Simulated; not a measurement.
# LiBe: the cost of one run

Computed with an electronic-structure code (DFT PBE, scalar-relativistic, plane waves, PAW, unless a step's input says otherwise).

### Step 1. Starting point

The structure is cubic, space group Pm-3m (No. 221). Conventional cell: a = 2.811 Å, b = 2.811 Å, c = 2.811 Å, α = 90.00°, β = 90.00°, γ = 90.00°. Li (site symmetry m-3m) has 8 Be at 2.43 Å as nearest neighbours. Around Be (site symmetry m-3m) lie 8 Li at 2.43 Å.

Coordinates:

```cif
data_structure
_symmetry_space_group_name_H-M 'P 1'
_symmetry_Int_Tables_number 1
_cell_length_a 2.8112
_cell_length_b 2.8112
_cell_length_c 2.8112
_cell_angle_alpha 90.000
_cell_angle_beta 90.000
_cell_angle_gamma 90.000
_cell_volume 22.22
loop_
_atom_site_label
_atom_site_type_symbol
_atom_site_fract_x
_atom_site_fract_y
_atom_site_fract_z
_atom_site_occupancy
Li1 Li 0.00000 0.00000 0.00000 1
Be1 Be 0.50000 0.50000 0.50000 1
```

The structure comes from the Materials Project (structure only).

### Step 2. A change within a subgroup

The change: strain xx, yy, zz, yz, xz, xy = +4.7, -1.3, -1.3, +0.0, +0.0, +0.0 %; atoms moved by 0.06 Å root mean square, at most 0.06 Å.

input.yaml

```yaml
crystal:
  lattice:
    - [2.9433053025, 0.0, 0.0]
    - [0.0, 2.7746361225, 0.0]
    - [0.0, 0.0, 2.7746361225]
  atoms:
    - { symbol: Li, position: [-0.0213435555, 0.0, 0.0] }
    - { symbol: Be, position: [0.5213435555, 0.5, 0.5] }
basis:
  ecutwfc: 420
kpoints:
  mp_grid: { grid: [12, 14, 14] }
hamiltonian:
  xc: pbe
scf:
  occupations: { method: gaussian, width: 0.1 }
output:
  forces: true
  stress: true
  eigenvalues: true
  populations: true
```

Command:

```bash
dft run input.yaml --threads 1 --pin off --max-ram 1331MiB --backend cpu --events-out ev --progress --plain --runs-dir out
```

What time and memory should one allow on 1 thread of an x86-64 CPU, shared host?

About 10 s, with a peak of 0.35 GiB.
